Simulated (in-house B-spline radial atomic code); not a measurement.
# Rg³⁺: a fraction of an electron moved 5d → 7p

How does the LDA (PW92) energy of Rg³⁺ change when part of an electron is moved 5d → 7p?

Method: scalar-relativistic (spin-free one-electron X2C) LDA (Slater, PW92), spin-polarised, spherical fractional occupations, Fermi nucleus, basis-set limit. Code: in-house B-spline radial atomic code version 1.

## 1. What is computed

* element: roentgenium (Z = 111)
* charge: +3
* electrons: 108
* configuration: [Rn] 5f14 6d6 7s2
* Hamiltonian: scalar-relativistic (X2C)
* nucleus: Fermi, rms radius 6.052 fm

Outer shells as boxes (Hund's rule):

[Rn] 5f14 6d6 7s2
```
[Rn] core
5f [↑↓][↑↓][↑↓][↑↓][↑↓][↑↓][↑↓]
6d [↑↓][↑ ][↑ ][↑ ][↑ ]
7s [↑↓]
```

Where spins are not typed, each open shell is filled with up spins first.

## 2. The start, at fraction 0

Settings of the run:

```ini
Z = 111
electrons = 108.0
configuration = [Rn] 5f14 6d6 7s2
hamiltonian = x2c
method = lda,pw
spin_polarised = True
nucleus = fermi
rms_radius = 6.0522139476378785
mass_number = 282
atomic_mass = 282.169343
speed_of_light = 137.035999084
```

From the run's result record (rounded, not every field):

```text
status: converged
scf [iteration, energy, orbital gradient]:
  - [1, -45852.9577648, 3.14]
  - [2, -45861.1442992, 0.354]
  - [3, -45862.2087032, 0.135]
  - [4, -45862.3087654, 0.0526]
  - [5, -45862.3170541, 0.0127]
  - [6, -45862.3187306, 0.00216]
  - [7, -45862.3188064, 0.000305]
  - [8, -45862.3188097, 5.65e-05]
  - [9, -45862.3188097, 3.13e-06]
  - [10, -45862.3188097, 8.83e-08]
energy [hartree]: {"total": -45862.3188097, "kinetic": 64769.0603742, "nuclear": -126339.153948, "coulomb": 16385.616125, "xc": -677.841360505}
orbitals [hartree, bohr; first row names the columns]:
  - ["name", "occ", "eps", "<r>", "<r^2>", "<1/r>", "r_max"]
  - ["1s up", 1.0, -6841.2425, 0.0089395, 0.0001216, 227.12, 0.0042562]
  - ["1s down", 1.0, -6841.2425, 0.0089395, 0.0001216, 227.12, 0.0042562]
  - ["2s up", 1.0, -1385.9195, 0.040677, 0.0020418, 56.748, 0.034674]
  - ["2s down", 1.0, -1385.9134, 0.040677, 0.0020418, 56.748, 0.034673]
  - ["2p up", 3.0, -1067.3746, 0.040831, 0.0020732, 32.444, 0.030993]
  - ["2p down", 3.0, -1067.369, 0.040831, 0.0020732, 32.444, 0.030993]
  - ["3s up", 1.0, -371.33574, 0.1085, 0.013666, 19.003, 0.10123]
  - ["3s down", 1.0, -371.33262, 0.1085, 0.013666, 19.003, 0.10123]
  - ["3p up", 3.0, -285.99868, 0.11685, 0.015992, 12.72, 0.1082]
  - ["3p down", 3.0, -285.99553, 0.11684, 0.015992, 12.72, 0.1082]
  - ["3d up", 5.0, -225.98635, 0.10935, 0.013973, 10.957, 0.090273]
  - ["3d down", 5.0, -225.98168, 0.10935, 0.013973, 10.956, 0.090274]
  - ["4s up", 1.0, -106.24765, 0.23315, 0.061628, 7.82, 0.22468]
  - ["4s down", 1.0, -106.24234, 0.23315, 0.061628, 7.8199, 0.22468]
  - ["4p up", 3.0, -78.454647, 0.25888, 0.076324, 5.7126, 0.24844]
  - ["4p down", 3.0, -78.449528, 0.25887, 0.076322, 5.7126, 0.24844]
  - ["4d up", 5.0, -56.000918, 0.26989, 0.083786, 4.9502, 0.2533]
  - ["4d down", 5.0, -55.995075, 0.26988, 0.083782, 4.9503, 0.2533]
  - ["5s up", 1.0, -28.15532, 0.46194, 0.23901, 3.52, 0.44809]
  - ["5s down", 1.0, -28.144221, 0.46195, 0.23902, 3.52, 0.44808]
  - ["5p up", 3.0, -18.838797, 0.52922, 0.31468, 2.6885, 0.50794]
  - ["5p down", 3.0, -18.828079, 0.5292, 0.31463, 2.6885, 0.50797]
  - ["4f up", 7.0, -36.077562, 0.25679, 0.076041, 4.5607, 0.21322]
  - ["4f down", 7.0, -36.072037, 0.25678, 0.076035, 4.5608, 0.21322]
  - ["5d up", 5.0, -10.79139, 0.6038, 0.41324, 2.2367, 0.56385]
  - ["5d down", 5.0, -10.779413, 0.60347, 0.41269, 2.2376, 0.56388]
  - ["6s up", 1.0, -6.0309695, 0.95206, 1.0095, 1.5145, 0.8942]
  - ["6s down", 1.0, -5.9862437, 0.94846, 1.0019, 1.5224, 0.89233]
  - ["6p up", 3.0, -3.5411733, 1.173, 1.5379, 1.1319, 1.0741]
  - ["6p down", 3.0, -3.4690864, 1.1678, 1.5253, 1.1392, 1.0697]
  - ["5f up", 7.0, -3.738768, 0.73096, 0.62249, 1.779, 0.62758]
  - ["5f down", 7.0, -3.7170771, 0.72804, 0.61681, 1.7847, 0.62721]
  - ["6d up", 5.0, -1.5407535, 1.6144, 2.9526, 0.79398, 1.3936]
  - ["6d down", 1.0, -1.4549168, 1.6272, 3.0113, 0.79045, 1.3896]
  - ["7s up", 1.0, -1.4371256, 2.1547, 5.1536, 0.60802, 1.9746]
  - ["7s down", 1.0, -1.3727017, 2.1922, 5.338, 0.59468, 1.9935]
sum_r [bohr^k]: {"-1": 1235.867, "1": 53.98629, "2": 57.40092}
```

Wall time 0.26 s (1 thread, shared host).

## 3. 0.125 electron moved 5d → 7p

Changes to the settings of step 2:

```diff
@@ -2,3 +2,3 @@
 electrons = 108.0
-configuration = [Rn] 5f14 6d6 7s2
+configuration = [Xe] 4f14 5d9.875 5f14 6s2 6p6 6d6 7s2 7p0.125
 hamiltonian = x2c
```

From the record:

```text
status: converged
iterations: 10
energy [hartree]: {"total": -45861.0831515, "kinetic": 64767.9917861, "nuclear": -126329.482933, "coulomb": 16378.1116627, "xc": -677.703667313}
orbitals [hartree, bohr; first row names the columns]:
  - ["name", "occ", "eps", "<r>"]
  - ["1s up", 1.0, -6841.3315, 0.0089395]
  - ["1s down", 1.0, -6841.3313, 0.0089395]
  - ["2s up", 1.0, -1386.0104, 0.040677]
  - ["2s down", 1.0, -1386.0026, 0.040677]
  - ["2p up", 3.0, -1067.4656, 0.040831]
  - ["2p down", 3.0, -1067.4583, 0.040831]
  - ["3s up", 1.0, -371.42019, 0.1085]
  - ["3s down", 1.0, -371.41601, 0.1085]
  - ["3p up", 3.0, -286.08278, 0.11684]
  - ["3p down", 3.0, -286.07855, 0.11684]
  - ["3d up", 5.0, -226.07136, 0.10935]
  - ["3d down", 5.0, -226.06523, 0.10935]
  - ["4s up", 1.0, -106.32911, 0.23314]
  - ["4s down", 1.0, -106.3221, 0.23314]
  - ["4p up", 3.0, -78.535465, 0.25887]
  - ["4p down", 3.0, -78.528724, 0.25887]
  - ["4d up", 5.0, -56.081636, 0.26988]
  - ["4d down", 5.0, -56.073961, 0.26987]
  - ["5s up", 1.0, -28.230922, 0.46188]
  - ["5s down", 1.0, -28.21517, 0.46187]
  - ["5p up", 3.0, -18.911114, 0.52906]
  - ["5p down", 3.0, -18.89531, 0.52904]
  - ["4f up", 7.0, -36.158089, 0.25678]
  - ["4f down", 7.0, -36.150769, 0.25676]
  - ["5d up", 5.0, -10.859217, 0.6034]
  - ["5d down", 4.875, -10.842317, 0.6031]
  - ["5f up", 7.0, -3.7987653, 0.72926]
  - ["5f down", 7.0, -3.7729874, 0.72653]
  - ["6s up", 1.0, -6.0770498, 0.95067]
  - ["6s down", 1.0, -6.0298351, 0.9472]
  - ["6p up", 3.0, -3.5772836, 1.1701]
  - ["6p down", 3.0, -3.503458, 1.1651]
  - ["6d up", 5.0, -1.5643123, 1.606]
  - ["6d down", 1.0, -1.4767351, 1.6177]
  - ["7s up", 1.0, -1.4520377, 2.1471]
  - ["7s down", 1.0, -1.3850507, 2.1829]
  - ["7p up", 0.125, -0.93100811, 2.7758]
sum_r [bohr^k]: {"-1": 1235.78, "1": 54.14244, "2": 58.04532}
energy_minus_base [hartree]: 1.23565823
```

Run time: 0.17 s. Hardware: 1 thread, shared host.

energy_minus_base is the energy less that of the reference run.

## 4. 0.25 electron moved 5d → 7p

Changes to the settings of step 3:

```diff
@@ -2,3 +2,3 @@
 electrons = 108.0
-configuration = [Xe] 4f14 5d9.875 5f14 6s2 6p6 6d6 7s2 7p0.125
+configuration = [Xe] 4f14 5d9.75 5f14 6s2 6p6 6d6 7s2 7p0.25
 hamiltonian = x2c
```

From the record:

```text
status: converged
iterations: 10
energy [hartree]: {"total": -45859.840968, "kinetic": 64766.9181879, "nuclear": -126319.795726, "coulomb": 16370.6030836, "xc": -677.566513601}
orbitals [hartree, bohr; first row names the columns]:
  - ["name", "occ", "eps", "<r>"]
  - ["1s up", 1.0, -6841.4206, 0.0089395]
  - ["1s down", 1.0, -6841.4203, 0.0089395]
  - ["2s up", 1.0, -1386.1016, 0.040677]
  - ["2s down", 1.0, -1386.092, 0.040677]
  - ["2p up", 3.0, -1067.5567, 0.040831]
  - ["2p down", 3.0, -1067.5477, 0.04083]
  - ["3s up", 1.0, -371.50481, 0.1085]
  - ["3s down", 1.0, -371.49956, 0.1085]
  - ["3p up", 3.0, -286.16704, 0.11684]
  - ["3p down", 3.0, -286.16174, 0.11684]
  - ["3d up", 5.0, -226.15654, 0.10934]
  - ["3d down", 5.0, -226.14894, 0.10935]
  - ["4s up", 1.0, -106.4107, 0.23314]
  - ["4s down", 1.0, -106.40199, 0.23314]
  - ["4p up", 3.0, -78.616417, 0.25887]
  - ["4p down", 3.0, -78.608048, 0.25886]
  - ["4d up", 5.0, -56.162486, 0.26987]
  - ["4d down", 5.0, -56.152973, 0.26986]
  - ["5s up", 1.0, -28.306611, 0.46181]
  - ["5s down", 1.0, -28.286186, 0.4618]
  - ["5p up", 3.0, -18.983502, 0.5289]
  - ["5p down", 3.0, -18.962589, 0.52888]
  - ["4f up", 7.0, -36.23875, 0.25677]
  - ["4f down", 7.0, -36.22963, 0.25675]
  - ["5d up", 5.0, -10.927104, 0.603]
  - ["5d down", 4.75, -10.905258, 0.60273]
  - ["5f up", 7.0, -3.8588544, 0.72758]
  - ["5f down", 7.0, -3.8289581, 0.72505]
  - ["6s up", 1.0, -6.1231309, 0.94929]
  - ["6s down", 1.0, -6.0734137, 0.94595]
  - ["6p up", 3.0, -3.6133961, 1.1672]
  - ["6p down", 3.0, -3.5378187, 1.1624]
  - ["6d up", 5.0, -1.5879042, 1.5977]
  - ["6d down", 1.0, -1.4985983, 1.6084]
  - ["7s up", 1.0, -1.4668455, 2.1395]
  - ["7s down", 1.0, -1.3973376, 2.1736]
  - ["7p up", 0.25, -0.94157953, 2.7648]
sum_r [bohr^k]: {"-1": 1235.694, "1": 54.2969, "2": 58.67683}
energy_minus_base [hartree]: 2.47784176
```

Run time: 0.17 s. Hardware: 1 thread, shared host.

## 5. 0.375 electron moved 5d → 7p

Changes to the settings of step 4:

```diff
@@ -2,3 +2,3 @@
 electrons = 108.0
-configuration = [Xe] 4f14 5d9.75 5f14 6s2 6p6 6d6 7s2 7p0.25
+configuration = [Xe] 4f14 5d9.625 5f14 6s2 6p6 6d6 7s2 7p0.375
 hamiltonian = x2c
```

From the record:

```text
status: converged
iterations: 10
energy [hartree]: {"total": -45858.5922203, "kinetic": 64765.8394801, "nuclear": -126310.092454, "coulomb": 16363.0906314, "xc": -677.429878109}
orbitals [hartree, bohr; first row names the columns]:
  - ["name", "occ", "eps", "<r>"]
  - ["1s up", 1.0, -6841.51, 0.0089395]
  - ["1s down", 1.0, -6841.5095, 0.0089395]
  - ["2s up", 1.0, -1386.1929, 0.040677]
  - ["2s down", 1.0, -1386.1816, 0.040677]
  - ["2p up", 3.0, -1067.648, 0.040831]
  - ["2p down", 3.0, -1067.6374, 0.04083]
  - ["3s up", 1.0, -371.58959, 0.1085]
  - ["3s down", 1.0, -371.58328, 0.1085]
  - ["3p up", 3.0, -286.25147, 0.11684]
  - ["3p down", 3.0, -286.24508, 0.11684]
  - ["3d up", 5.0, -226.24188, 0.10934]
  - ["3d down", 5.0, -226.23281, 0.10934]
  - ["4s up", 1.0, -106.49244, 0.23314]
  - ["4s down", 1.0, -106.48202, 0.23314]
  - ["4p up", 3.0, -78.6975, 0.25886]
  - ["4p down", 3.0, -78.687497, 0.25885]
  - ["4d up", 5.0, -56.243466, 0.26986]
  - ["4d down", 5.0, -56.232107, 0.26985]
  - ["5s up", 1.0, -28.382387, 0.46174]
  - ["5s down", 1.0, -28.357267, 0.46172]
  - ["5p up", 3.0, -19.055958, 0.52874]
  - ["5p down", 3.0, -19.029914, 0.52872]
  - ["4f up", 7.0, -36.319545, 0.25676]
  - ["4f down", 7.0, -36.308616, 0.25673]
  - ["5d up", 5.0, -10.995048, 0.6026]
  - ["5d down", 4.625, -10.968234, 0.60236]
  - ["5f up", 7.0, -3.919033, 0.72593]
  - ["5f down", 7.0, -3.8849866, 0.72357]
  - ["6s up", 1.0, -6.1692113, 0.94792]
  - ["6s down", 1.0, -6.116978, 0.9447]
  - ["6p up", 3.0, -3.649509, 1.1644]
  - ["6p down", 3.0, -3.5721664, 1.1597]
  - ["6d up", 5.0, -1.6115295, 1.5895]
  - ["6d down", 1.0, -1.5205038, 1.5993]
  - ["7s up", 1.0, -1.4815614, 2.1317]
  - ["7s down", 1.0, -1.4095669, 2.1644]
  - ["7p up", 0.375, -0.95190747, 2.7532]
sum_r [bohr^k]: {"-1": 1235.607, "1": 54.44963, "2": 59.29516}
energy_minus_base [hartree]: 3.72658945
```

Wall time 0.17 s (1 thread, shared host).

## 6. 0.5 electron moved 5d → 7p

Changes to the settings of step 5:

```diff
@@ -2,3 +2,3 @@
 electrons = 108.0
-configuration = [Xe] 4f14 5d9.625 5f14 6s2 6p6 6d6 7s2 7p0.375
+configuration = [Xe] 4f14 5d9.5 5f14 6s2 6p6 6d6 7s2 7p0.5
 hamiltonian = x2c
```

From the record:

```text
status: converged
iterations: 10
energy [hartree]: {"total": -45857.3368767, "kinetic": 64764.7555898, "nuclear": -126300.373215, "coulomb": 16355.5744947, "xc": -677.293745907}
orbitals [hartree, bohr; first row names the columns]:
  - ["name", "occ", "eps", "<r>"]
  - ["1s up", 1.0, -6841.5994, 0.0089395]
  - ["1s down", 1.0, -6841.5988, 0.0089395]
  - ["2s up", 1.0, -1386.2843, 0.040677]
  - ["2s down", 1.0, -1386.2713, 0.040676]
  - ["2p up", 3.0, -1067.7394, 0.04083]
  - ["2p down", 3.0, -1067.7272, 0.04083]
  - ["3s up", 1.0, -371.67453, 0.1085]
  - ["3s down", 1.0, -371.66715, 0.1085]
  - ["3p up", 3.0, -286.33606, 0.11684]
  - ["3p down", 3.0, -286.32858, 0.11684]
  - ["3d up", 5.0, -226.32738, 0.10934]
  - ["3d down", 5.0, -226.31684, 0.10934]
  - ["4s up", 1.0, -106.57431, 0.23313]
  - ["4s down", 1.0, -106.56217, 0.23313]
  - ["4p up", 3.0, -78.778713, 0.25886]
  - ["4p down", 3.0, -78.767071, 0.25885]
  - ["4d up", 5.0, -56.324575, 0.26986]
  - ["4d down", 5.0, -56.311363, 0.26984]
  - ["5s up", 1.0, -28.458246, 0.46168]
  - ["5s down", 1.0, -28.428412, 0.46164]
  - ["5p up", 3.0, -19.128481, 0.52858]
  - ["5p down", 3.0, -19.097283, 0.52856]
  - ["4f up", 7.0, -36.40047, 0.25675]
  - ["4f down", 7.0, -36.387727, 0.25672]
  - ["5d up", 5.0, -11.063049, 0.60219]
  - ["5d down", 4.5, -11.031242, 0.60199]
  - ["5f up", 7.0, -3.9792995, 0.72429]
  - ["5f down", 7.0, -3.9410711, 0.72212]
  - ["6s up", 1.0, -6.21529, 0.94655]
  - ["6s down", 1.0, -6.1605268, 0.94345]
  - ["6p up", 3.0, -3.6856213, 1.1616]
  - ["6p down", 3.0, -3.6065003, 1.157]
  - ["6d up", 5.0, -1.6351886, 1.5814]
  - ["6d down", 1.0, -1.5424496, 1.5903]
  - ["7s up", 1.0, -1.4961943, 2.1239]
  - ["7s down", 1.0, -1.421742, 2.1552]
  - ["7p up", 0.5, -0.96203512, 2.7414]
sum_r [bohr^k]: {"-1": 1235.52, "1": 54.60062, "2": 59.90031}
energy_minus_base [hartree]: 4.98193303
```

It took 0.17 s on 1 thread, shared host.

(Continued in part 2 of 2.)
